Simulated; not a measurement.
# NbS2Br2: one candidate structure

Aim: relax NbS2Br2 from this start, CdN2Cl2 type (Cmmm, No. 65), and see where it ends.

Computed with an electronic-structure code (DFT PBEsol, scalar-relativistic, plane waves, PAW, unless a step's input says otherwise).

1 further run of the same task is left out (set aside as unsound or not needed).

**1. The starting structure**

It takes space group Cmmm (No. 65, orthorhombic). The conventional cell has a = 8.511 Å, b = 8.626 Å, c = 4.120 Å, α = 90.00°, β = 90.00°, γ = 90.00°. Around Nb (site symmetry mmm) lie 2 Br at 2.16 Å and 4 S at 2.82 Å. S (site symmetry 2mm) has 2 Nb at 2.82 Å as nearest neighbours. Br (site symmetry m2m) has 1 Nb at 2.16 Å as nearest neighbours.

Coordinates:

```cif
data_structure
_symmetry_space_group_name_H-M 'P 1'
_symmetry_Int_Tables_number 1
_cell_length_a 6.0589
_cell_length_b 6.0589
_cell_length_c 4.1204
_cell_angle_alpha 90.000
_cell_angle_beta 90.000
_cell_angle_gamma 90.771
_cell_volume 151.25
loop_
_atom_site_label
_atom_site_type_symbol
_atom_site_fract_x
_atom_site_fract_y
_atom_site_fract_z
_atom_site_occupancy
Nb1 Nb 0.00000 0.00000 0.00000 1
S1 S 0.22600 0.22600 0.50000 1
S2 S 0.77400 0.77400 0.50000 1
Br1 Br 0.75000 0.25000 0.00000 1
Br2 Br 0.25000 0.75000 0.00000 1
```

(A quick probe on a coarse mesh, which set the mesh and smearing, is not shown.)

**3. A loose first relaxation**

input.yaml reads:

```yaml
crystal:
  lattice:
    - [4.2553768723, -4.3130082575, 0.0]
    - [4.2553768723, 4.3130082575, 0.0]
    - [0.0, 0.0, 4.1203844386]
  atoms:
    - { symbol: Nb, position: [0.0, 0.0, 0.0] }
    - { symbol: S, position: [0.226, 0.226, 0.5], spin: 0.41 }
    - { symbol: S, position: [0.774, 0.774, 0.5], spin: 0.41 }
    - { symbol: Br, position: [0.75, 0.25, 0.0] }
    - { symbol: Br, position: [0.25, 0.75, 0.0] }
basis:
  ecutwfc: 420
kpoints:
  mp_grid: { grid: [4, 4, 4] }
hamiltonian:
  xc: pbesol
scf:
  occupations: { method: gaussian, width: 0.1 }
  lower_state_search: "off"
output:
  forces: true
  stress: true
  eigenvalues: true
  populations: true
magnetization:
  spin_polarized: true
relax:
  adjacent_minimum: "off"
  f_tol: 0.04
  max_steps: 70
  cell: { stress_tol: 0.4 }
```

The run is started by

```console
$ dft run input.yaml --threads 1 --pin off --max-ram 2560MiB --backend cpu --events-out ev --progress --plain --runs-dir out
```

Further runs follow: coarse relaxation; the relaxation.

**Question.** What will these runs give?

As calculated:

Formation energies count from the elements, computed with the same settings in runs not shown here.

```
                          quantity                                                                      value
               cell (conventional)  a = 8.275 Å, b = 8.659 Å, c = 3.354 Å, α = 90.00°, β = 90.00°, γ = 90.00°
                       space group                                                              Cmmm (No. 65)
                            volume                                                              24.04 Å³/atom
                   gap on the mesh                                                               none (metal)
formation energy from the elements                                                             -0.567 eV/atom
```

In words: The space group stayed Cmmm, and from the first guess the volume went from 30.25 to 24.04 Å³/atom. With -0.57 eV/atom it lies under the elements, which doesn't yet make it stable against other compounds of them. A spin-polarised run here lost its starting moments, which speaks against magnetism, though one start doesn't rule it out.

Wall times with 5 atoms in the input: PBEsol single point, 6.7 s; PBEsol cell relaxation (3 runs), 19 s to 2 min each. They ran on one thread of Arm Neoverse V1. The times give a sense of scale, and aren't a controlled comparison. The hosts were shared with other jobs. The program was a development build.
